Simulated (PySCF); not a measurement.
**C₄H₉Ga: NMR shifts at several levels of theory**

Aim: compute the NMR shifts of C₄H₉Ga (`[GaH2][CH]1CCC1`) at several levels, and see how far they spread and what each costs.

The runs use PySCF 2.14.0, with density-fitted response routines of our own; the level of theory stands in each step. All values are computed, except where a source is named. Atoms are numbered from 0 throughout.

1 further run of the same task is left out (for a known fault of the program). Runs told in other sessions of the task aren't counted.

**1. The starting structure**

14 atoms, charge 0, multiplicity 1; geometry from: PBE0-D3(BJ)/def2-SVP.

Bonds of the start (Å): Ga0–C1 1.98, C1–C2 1.55, C2–C3 1.54, C3–C4 1.54, C4–C1 1.55, Ga0–H5 1.58, Ga0–H6 1.58, C1–H7 1.11, C2–H8 1.10, C2–H9 1.10, C3–H10 1.10, C3–H11 1.10, C4–H12 1.10, C4–H13 1.10.

**2. NMR shieldings: PBE0/pcSseg-1**

The job: settings as JSON, then the geometry in Å.

```
{"job": {"kind": "nmr", "xc": "PBE0", "basis": "pcSseg-1", "pop": false}, "charge": 0, "multiplicity": 1}
Ga     2.023370     0.459662     0.586583
C      0.213175    -0.328121     0.683269
C     -0.270845    -1.096594    -0.571024
C     -1.051257     0.165300    -0.982322
C     -0.968970     0.651213     0.476403
H      3.198064    -0.326689    -0.114073
H      2.305494     1.867389     1.241243
H      0.193802    -0.902701     1.629200
H     -0.955565    -1.918650    -0.303379
H      0.475909    -1.496656    -1.275931
H     -2.046963     0.037917    -1.433586
H     -0.452752     0.805783    -1.652380
H     -0.810805     1.727013     0.655842
H     -1.857558     0.340376     1.050607
```

Method: GIAO PBE0/pcSseg-1 NMR shielding, non-relativistic, gas phase.

Launch:

```bash
> OMP_NUM_THREADS=1 python probes_run.py task.json out
```

One launch serves the whole session: the jobs run in the order shown.

The log of the run:

```text
coarse grid: 50384 points
cycle   1  E = -2081.8750591024  dE = -1.706e-01  |g| = 9.879e-01  |ddm| = 3.347e+00
cycle   2  E = -2081.8051258623  dE =  6.993e-02  |g| = 1.179e+00  |ddm| = 1.168e+00
cycle   3  E = -2081.9651594611  dE = -1.600e-01  |g| = 9.422e-02  |ddm| = 7.716e-01
cycle   4  E = -2081.9666722697  dE = -1.513e-03  |g| = 4.482e-02  |ddm| = 1.180e-01
cycle   5  E = -2081.9671006838  dE = -4.284e-04  |g| = 5.162e-03  |ddm| = 4.240e-02
cycle   6  E = -2081.9671068781  dE = -6.194e-06  |g| = 9.294e-04  |ddm| = 5.665e-03
final grid: 106472 points
cycle   7  E = -2081.9671037880  dE = -3.422e-08  |g| = 9.424e-04  |ddm| = 2.810e-03
cycle   8  E = -2081.9671037043  dE =  8.371e-08  |g| = 1.121e-03  |ddm| = 1.729e-03
cycle   9  E = -2081.9671039874  dE = -2.832e-07  |g| = 8.011e-05  |ddm| = 8.924e-04
cycle  10  E = -2081.9671039889  dE = -1.506e-09  |g| = 1.378e-05  |ddm| = 1.081e-04
cycle  11  E = -2081.9671039890  dE = -5.548e-11  |g| = 3.736e-06  |ddm| = 1.614e-05
converged SCF energy = -2081.9671039890

GIAO shielding tensors (ppm)
atom      isotropic    diamagn.    paramagn.     s11        s22        s33       span
  0 Ga    1061.414    2637.102   -1575.688    784.330   1046.825   1353.085    568.755
  1 C      151.072     252.140    -101.068    139.811    144.634    168.771     28.959
  2 C      154.532     247.032     -92.500    138.198    155.302    170.097     31.899
  3 C      156.439     249.383     -92.944    142.694    163.019    163.604     20.910
  4 C      154.621     247.039     -92.418    138.290    155.406    170.168     31.878
  5 H       24.824      27.562      -2.738     19.588     21.434     33.450     13.863
  6 H       24.834      27.570      -2.736     19.607     21.433     33.464     13.857
  7 H       29.828      30.971      -1.143     26.333     27.872     35.279      8.947
  8 H       28.723      30.144      -1.421     26.179     26.379     33.611      7.432
  9 H       29.111      30.096      -0.985     25.141     26.982     35.210     10.069
 10 H       29.422      29.412       0.011     25.556     26.036     36.674     11.118
 11 H       29.648      30.468      -0.820     27.475     27.825     33.642      6.167
 12 H       29.114      30.110      -0.996     25.148     26.992     35.202     10.054
 13 H       28.725      30.153      -1.428     26.165     26.388     33.622      7.457
```

Run time: 15 s. Hardware: 1 thread of Arm Neoverse V1, shared host; peak memory 0.87 GiB.

Shifts follow as δ = σ(reference) − σ, with reference shieldings (ppm) from runs at the same level and on the same kind of geometry: 1H TMS 31.27, 13C TMS 184.4, 71Ga GaH4- 1710. The references are single molecules in the gas phase. Shifts against hydride references such as AlH4− lie on their own scale. Atoms listed in one row are averaged.

| atoms | environment | σ (ppm) | δ (ppm) |
| --- | --- | --- | --- |
| C1 | sp3 CH bonded to Ga | 151.1 | 33.3 |
| C2, C4 | sp3 CH2 in a ring | 154.6 | 29.8 |
| C3 | sp3 CH2 in a ring | 156.4 | 28.0 |
| H5, H6 | hydrogen on a Ga bonded to C | 24.83 | 6.44 |
| H8, H13 | hydrogen on an sp3 CH2 in a ring | 28.72 | 2.54 |
| H9, H12 | hydrogen on an sp3 CH2 in a ring | 29.11 | 2.15 |
| H10 | hydrogen on an sp3 CH2 in a ring | 29.42 | 1.84 |
| H11 | hydrogen on an sp3 CH2 in a ring | 29.65 | 1.62 |
| H7 | hydrogen on an sp3 CH bonded to Ga | 29.83 | 1.44 |
| Ga0 | Ga bonded to C, 2 H | 1061 | 649 |

Ring of atoms C1, C2, C3, C4: NICS(0) -2.0, NICS(1) -1.2, NICS(1)zz 3.9 ppm (means of both faces). The ring holds saturated atoms, so no π current runs round it: these values come from its σ bonds, any local π bonds and neighbouring rings, and say nothing of aromaticity.

**3. NMR shieldings: mPW1PW91/pcSseg-1**

Same as in step 2 but for these lines:

```diff
@@ -1,2 +1,2 @@
-{"job": {"kind": "nmr", "xc": "PBE0", "basis": "pcSseg-1", "pop": false}, "charge": 0, "multiplicity": 1}
+{"job": {"kind": "nmr", "xc": "mPW1PW91", "basis": "pcSseg-1", "pop": false}, "charge": 0, "multiplicity": 1}
 Ga     2.023370     0.459662     0.586583
```

Level: GIAO mPW1PW91/pcSseg-1 NMR shielding, non-relativistic, gas phase.

The log of the run:

```text
coarse grid: 50384 points
cycle   1  E = -2082.4514143583  dE = -1.704e-01  |g| = 9.765e-01  |ddm| = 3.347e+00
cycle   2  E = -2082.3823038240  dE =  6.911e-02  |g| = 1.168e+00  |ddm| = 1.167e+00
cycle   3  E = -2082.5407018051  dE = -1.584e-01  |g| = 9.295e-02  |ddm| = 7.681e-01
cycle   4  E = -2082.5421765708  dE = -1.475e-03  |g| = 4.400e-02  |ddm| = 1.157e-01
cycle   5  E = -2082.5425879117  dE = -4.113e-04  |g| = 5.195e-03  |ddm| = 4.159e-02
cycle   6  E = -2082.5425941967  dE = -6.285e-06  |g| = 9.106e-04  |ddm| = 5.600e-03
final grid: 106472 points
cycle   7  E = -2082.5425652115  dE = -4.367e-08  |g| = 9.140e-04  |ddm| = 2.793e-03
cycle   8  E = -2082.5425651345  dE =  7.700e-08  |g| = 1.089e-03  |ddm| = 1.639e-03
cycle   9  E = -2082.5425653950  dE = -2.605e-07  |g| = 8.012e-05  |ddm| = 8.493e-04
cycle  10  E = -2082.5425653965  dE = -1.485e-09  |g| = 1.556e-05  |ddm| = 1.065e-04
cycle  11  E = -2082.5425653965  dE = -5.639e-11  |g| = 3.681e-06  |ddm| = 1.697e-05
converged SCF energy = -2082.5425653965

GIAO shielding tensors (ppm)
atom      isotropic    diamagn.    paramagn.     s11        s22        s33       span
  0 Ga    1058.835    2637.257   -1578.422    782.465   1045.586   1348.455    565.990
  1 C      150.430     252.489    -102.059    139.582    144.096    167.613     28.031
  2 C      153.710     247.118     -93.408    137.507    154.424    169.199     31.692
  3 C      155.610     249.451     -93.841    141.856    162.312    162.663     20.807
  4 C      153.798     247.125     -93.327    137.601    154.523    169.270     31.669
  5 H       24.920      27.628      -2.708     19.687     21.509     33.563     13.876
  6 H       24.930      27.635      -2.706     19.706     21.508     33.576     13.870
  7 H       29.889      31.062      -1.174     26.404     27.953     35.308      8.904
  8 H       28.797      30.197      -1.399     26.269     26.445     33.678      7.410
  9 H       29.176      30.169      -0.994     25.214     27.070     35.243     10.029
 10 H       29.483      29.453       0.030     25.640     26.113     36.696     11.056
 11 H       29.710      30.551      -0.841     27.520     27.914     33.698      6.178
 12 H       29.179      30.184      -1.005     25.221     27.080     35.236     10.015
 13 H       28.799      30.206      -1.406     26.255     26.454     33.688      7.433
```

Run time: 16 s. Hardware: 1 thread of Arm Neoverse V1, shared host; peak memory 0.87 GiB.

Key values: δ C1 33.1, C2 29.8, C3 27.9, Ga0 644, H5 6.39, H8 2.52 ppm (means over like atoms).

**4. NMR shieldings: WP04/pcSseg-1**

Same as in step 3 but for these lines:

```diff
@@ -1,2 +1,2 @@
-{"job": {"kind": "nmr", "xc": "mPW1PW91", "basis": "pcSseg-1", "pop": false}, "charge": 0, "multiplicity": 1}
+{"job": {"kind": "nmr", "xc": "WP04", "basis": "pcSseg-1", "pop": false}, "charge": 0, "multiplicity": 1}
 Ga     2.023370     0.459662     0.586583
```

Level: GIAO WP04/pcSseg-1 NMR shielding, non-relativistic, gas phase.

The log of the run:

```text
coarse grid: 50384 points
cycle   1  E = -2097.1720343624  dE = -2.599e-01  |g| = 7.017e-01  |ddm| = 3.404e+00
cycle   2  E = -2097.0140738930  dE =  1.580e-01  |g| = 1.048e+00  |ddm| = 1.488e+00
cycle   3  E = -2097.2799104628  dE = -2.658e-01  |g| = 9.682e-02  |ddm| = 1.046e+00
cycle   4  E = -2097.2820452952  dE = -2.135e-03  |g| = 3.990e-02  |ddm| = 1.352e-01
cycle   5  E = -2097.2823885312  dE = -3.432e-04  |g| = 1.262e-02  |ddm| = 4.276e-02
cycle   6  E = -2097.2824240438  dE = -3.551e-05  |g| = 1.152e-03  |ddm| = 1.060e-02
cycle   7  E = -2097.2824242662  dE = -2.225e-07  |g| = 7.288e-04  |ddm| = 1.699e-03
final grid: 106472 points
cycle   8  E = -2097.2823775063  dE =  1.260e-08  |g| = 9.712e-04  |ddm| = 2.594e-03
cycle   9  E = -2097.2823773219  dE =  1.844e-07  |g| = 1.362e-03  |ddm| = 1.605e-03
cycle  10  E = -2097.2823776984  dE = -3.765e-07  |g| = 3.405e-05  |ddm| = 9.029e-04
cycle  11  E = -2097.2823776987  dE = -2.819e-10  |g| = 9.146e-06  |ddm| = 4.834e-05
converged SCF energy = -2097.2823776987

GIAO shielding tensors (ppm)
atom      isotropic    diamagn.    paramagn.     s11        s22        s33       span
  0 Ga    1117.337    2643.121   -1525.784    885.058   1120.440   1346.512    461.454
  1 C      138.236     254.674    -116.439    132.719    133.915    148.073     15.354
  2 C      140.890     249.362    -108.473    124.989    140.941    156.739     31.750
  3 C      142.670     251.085    -108.414    128.413    147.777    151.821     23.408
  4 C      140.960     249.369    -108.410    125.078    141.005    156.796     31.718
  5 H       26.104      28.805      -2.701     20.972     22.471     34.869     13.897
  6 H       26.114      28.811      -2.697     20.990     22.472     34.881     13.891
  7 H       30.214      31.668      -1.454     26.978     28.647     35.019      8.041
  8 H       29.259      30.585      -1.326     26.935     27.004     33.837      6.902
  9 H       29.596      30.922      -1.326     25.875     27.717     35.196      9.321
 10 H       29.803      29.490       0.313     26.252     26.755     36.403     10.151
 11 H       30.057      31.567      -1.510     27.824     28.494     33.851      6.027
 12 H       29.599      30.942      -1.343     25.880     27.727     35.189      9.309
 13 H       29.259      30.596      -1.337     26.935     26.999     33.844      6.909
```

It took 14 s on 1 thread of Arm Neoverse V1, shared host; peak memory 0.87 GiB.

Key values: δ C1 34.2, C2 31.5, C3 29.8, Ga0 550, H5 5.45, H8 2.31 ppm (means over like atoms).

**5. NMR shieldings: B97-2/pcSseg-1**

Same as in step 4 but for these lines:

```diff
@@ -1,2 +1,2 @@
-{"job": {"kind": "nmr", "xc": "WP04", "basis": "pcSseg-1", "pop": false}, "charge": 0, "multiplicity": 1}
+{"job": {"kind": "nmr", "xc": "B97-2", "basis": "pcSseg-1", "pop": false}, "charge": 0, "multiplicity": 1}
 Ga     2.023370     0.459662     0.586583
```

Method: GIAO B97-2/pcSseg-1 NMR shielding, non-relativistic, gas phase.

The log of the run:

```text
coarse grid: 50384 points
cycle   1  E = -2082.7774843266  dE = -2.030e-01  |g| = 8.758e-01  |ddm| = 3.349e+00
cycle   2  E = -2082.7070397264  dE =  7.044e-02  |g| = 1.073e+00  |ddm| = 1.148e+00
cycle   3  E = -2082.8560035293  dE = -1.490e-01  |g| = 9.783e-02  |ddm| = 7.706e-01
cycle   4  E = -2082.8577847251  dE = -1.781e-03  |g| = 4.464e-02  |ddm| = 1.242e-01
cycle   5  E = -2082.8581903645  dE = -4.056e-04  |g| = 5.437e-03  |ddm| = 4.204e-02
cycle   6  E = -2082.8581973217  dE = -6.957e-06  |g| = 9.168e-04  |ddm| = 5.708e-03
final grid: 106472 points
cycle   7  E = -2082.8581740590  dE = -2.369e-08  |g| = 1.009e-03  |ddm| = 2.770e-03
cycle   8  E = -2082.8581739467  dE =  1.122e-07  |g| = 1.269e-03  |ddm| = 1.673e-03
cycle   9  E = -2082.8581742609  dE = -3.142e-07  |g| = 7.576e-05  |ddm| = 9.032e-04
cycle  10  E = -2082.8581742622  dE = -1.257e-09  |g| = 1.742e-05  |ddm| = 1.013e-04
cycle  11  E = -2082.8581742622  dE = -7.685e-11  |g| = 3.249e-06  |ddm| = 1.845e-05
converged SCF energy = -2082.8581742622

GIAO shielding tensors (ppm)
atom      isotropic    diamagn.    paramagn.     s11        s22        s33       span
  0 Ga    1077.007    2638.263   -1561.256    806.929   1070.731   1353.361    546.432
  1 C      150.600     252.359    -101.759    140.828    144.216    166.757     25.929
  2 C      153.535     247.200     -93.665    137.414    154.209    168.981     31.566
  3 C      155.348     249.450     -94.102    141.646    162.153    162.243     20.597
  4 C      153.620     247.206     -93.586    137.504    154.309    169.048     31.544
  5 H       25.051      27.806      -2.755     19.824     21.633     33.694     13.870
  6 H       25.061      27.813      -2.752     19.843     21.632     33.707     13.864
  7 H       29.927      31.116      -1.189     26.484     28.045     35.251      8.766
  8 H       28.849      30.250      -1.401     26.362     26.531     33.655      7.294
  9 H       29.225      30.263      -1.039     25.311     27.142     35.221      9.911
 10 H       29.518      29.470       0.048     25.715     26.200     36.640     10.925
 11 H       29.761      30.689      -0.928     27.603     27.992     33.688      6.085
 12 H       29.228      30.278      -1.051     25.317     27.152     35.214      9.897
 13 H       28.851      30.259      -1.408     26.349     26.539     33.666      7.317
```

Run time: 14 s. Hardware: 1 thread of Arm Neoverse V1, shared host; peak memory 0.87 GiB.

Key values: δ C1 33.1, C2 30.1, C3 28.3, Ga0 629, H5 6.32, H8 2.52 ppm (means over like atoms).

**6. Shielding tensors: BHandHLYP/pcSseg-1**

Same as in step 5 but for these lines:

```diff
@@ -1,2 +1,2 @@
-{"job": {"kind": "nmr", "xc": "B97-2", "basis": "pcSseg-1", "pop": false}, "charge": 0, "multiplicity": 1}
+{"job": {"kind": "nmr", "xc": "BHandHLYP", "basis": "pcSseg-1", "pop": false}, "charge": 0, "multiplicity": 1}
 Ga     2.023370     0.459662     0.586583
```

With the program's defaults for keys left out, this is: GIAO BHandHLYP/pcSseg-1 NMR shielding, non-relativistic, gas phase.

The log of the run:

```text
coarse grid: 50384 points
cycle   1  E = -2082.2172296236  dE = -5.400e-02  |g| = 7.578e-01  |ddm| = 3.295e+00
cycle   2  E = -2082.2232454032  dE = -6.016e-03  |g| = 7.200e-01  |ddm| = 7.257e-01
cycle   3  E = -2082.2732467083  dE = -5.000e-02  |g| = 5.708e-02  |ddm| = 4.011e-01
cycle   4  E = -2082.2737010595  dE = -4.544e-04  |g| = 1.282e-02  |ddm| = 4.797e-02
cycle   5  E = -2082.2737354030  dE = -3.434e-05  |g| = 5.783e-03  |ddm| = 1.741e-02
cycle   6  E = -2082.2737432739  dE = -7.871e-06  |g| = 4.192e-04  |ddm| = 5.099e-03
final grid: 106472 points
cycle   7  E = -2082.2737192365  dE = -4.640e-08  |g| = 3.280e-04  |ddm| = 1.247e-03
cycle   8  E = -2082.2737192370  dE = -4.288e-10  |g| = 3.502e-04  |ddm| = 4.791e-04
cycle   9  E = -2082.2737192575  dE = -2.059e-08  |g| = 2.133e-05  |ddm| = 2.320e-04
cycle  10  E = -2082.2737192577  dE = -1.110e-10  |g| = 7.283e-06  |ddm| = 2.466e-05
converged SCF energy = -2082.2737192577

GIAO shielding tensors (ppm)
atom      isotropic    diamagn.    paramagn.     s11        s22        s33       span
  0 Ga    1142.761    2636.942   -1494.180    887.316   1138.913   1402.055    514.740
  1 C      153.565     251.492     -97.927    144.052    145.621    171.021     26.969
  2 C      155.286     246.473     -91.188    139.260    156.326    170.271     31.011
  3 C      156.887     248.689     -91.802    142.861    163.507    164.293     21.432
  4 C      155.366     246.483     -91.117    139.345    156.423    170.330     30.984
  5 H       25.371      27.889      -2.518     20.219     21.737     34.157     13.938
  6 H       25.381      27.897      -2.516     20.237     21.736     34.169     13.932
  7 H       30.234      31.171      -0.937     26.745     28.156     35.801      9.056
  8 H       28.992      30.274      -1.282     26.409     26.532     34.035      7.626
  9 H       29.402      30.276      -0.874     25.355     27.263     35.589     10.234
 10 H       29.621      29.471       0.150     25.755     26.189     36.918     11.163
 11 H       29.883      30.657      -0.774     27.570     28.053     34.027      6.457
 12 H       29.406      30.292      -0.886     25.362     27.275     35.582     10.220
 13 H       28.994      30.283      -1.290     26.397     26.539     34.045      7.647
```

It took 14 s on 1 thread of Arm Neoverse V1, shared host; peak memory 0.87 GiB.

Key values: δ C1 30.4, C2 28.7, C3 27.1, Ga0 605, H5 6.07, H8 2.45 ppm (means over like atoms).

**7. NMR shieldings: CAM-B3LYP/pcSseg-1**

Same as in step 6 but for these lines:

```diff
@@ -1,2 +1,2 @@
-{"job": {"kind": "nmr", "xc": "BHandHLYP", "basis": "pcSseg-1", "pop": false}, "charge": 0, "multiplicity": 1}
+{"job": {"kind": "nmr", "xc": "CAM-B3LYP", "basis": "pcSseg-1", "pop": false}, "charge": 0, "multiplicity": 1}
 Ga     2.023370     0.459662     0.586583
```

Method: GIAO CAM-B3LYP/pcSseg-1 NMR shielding, non-relativistic, gas phase.

The log of the run:

```text
coarse grid: 50384 points
cycle   1  E = -2082.3671962107  dE = -4.415e-02  |g| = 9.539e-01  |ddm| = 3.313e+00
cycle   2  E = -2082.3511546902  dE =  1.604e-02  |g| = 1.012e+00  |ddm| = 9.002e-01
cycle   3  E = -2082.4436835137  dE = -9.253e-02  |g| = 5.997e-02  |ddm| = 5.189e-01
cycle   4  E = -2082.4441173578  dE = -4.338e-04  |g| = 1.088e-02  |ddm| = 4.481e-02
cycle   5  E = -2082.4441401400  dE = -2.278e-05  |g| = 5.816e-03  |ddm| = 1.561e-02
cycle   6  E = -2082.4441484145  dE = -8.274e-06  |g| = 6.462e-04  |ddm| = 5.431e-03
final grid: 106472 points
cycle   7  E = -2082.4441208538  dE = -7.102e-08  |g| = 6.184e-04  |ddm| = 1.613e-03
cycle   8  E = -2082.4441208335  dE =  2.026e-08  |g| = 7.337e-04  |ddm| = 9.902e-04
cycle   9  E = -2082.4441209379  dE = -1.044e-07  |g| = 3.783e-05  |ddm| = 5.139e-04
cycle  10  E = -2082.4441209383  dE = -3.261e-10  |g| = 1.663e-05  |ddm| = 4.182e-05
converged SCF energy = -2082.4441209383

GIAO shielding tensors (ppm)
atom      isotropic    diamagn.    paramagn.     s11        s22        s33       span
  0 Ga    1022.118    2637.026   -1614.908    724.414    991.331   1350.608    626.195
  1 C      149.068     251.135    -102.068    136.817    142.875    167.510     30.692
  2 C      153.362     246.512     -93.149    137.413    154.076    168.599     31.187
  3 C      155.121     248.589     -93.468    141.478    161.686    162.198     20.720
  4 C      153.451     246.520     -93.068    137.511    154.179    168.665     31.154
  5 H       24.895      27.702      -2.807     19.756     21.498     33.430     13.674
  6 H       24.905      27.709      -2.805     19.774     21.498     33.443     13.669
  7 H       29.996      30.886      -0.890     26.631     27.989     35.370      8.739
  8 H       28.854      30.130      -1.276     26.326     26.497     33.740      7.415
  9 H       29.218      30.167      -0.949     25.296     27.119     35.240      9.944
 10 H       29.499      29.309       0.190     25.715     26.153     36.628     10.913
 11 H       29.753      30.619      -0.866     27.576     27.903     33.781      6.205
 12 H       29.222      30.183      -0.961     25.303     27.129     35.234      9.931
 13 H       28.856      30.140      -1.284     26.312     26.505     33.751      7.439
```

It took 20 s on 1 thread of Arm Neoverse V1, shared host; peak memory 0.9 GiB.

Key values: δ C1 33.4, C2 29.0, C3 27.3, Ga0 684, H5 6.43, H8 2.47 ppm (means over like atoms).

[end of part 1 of 2]
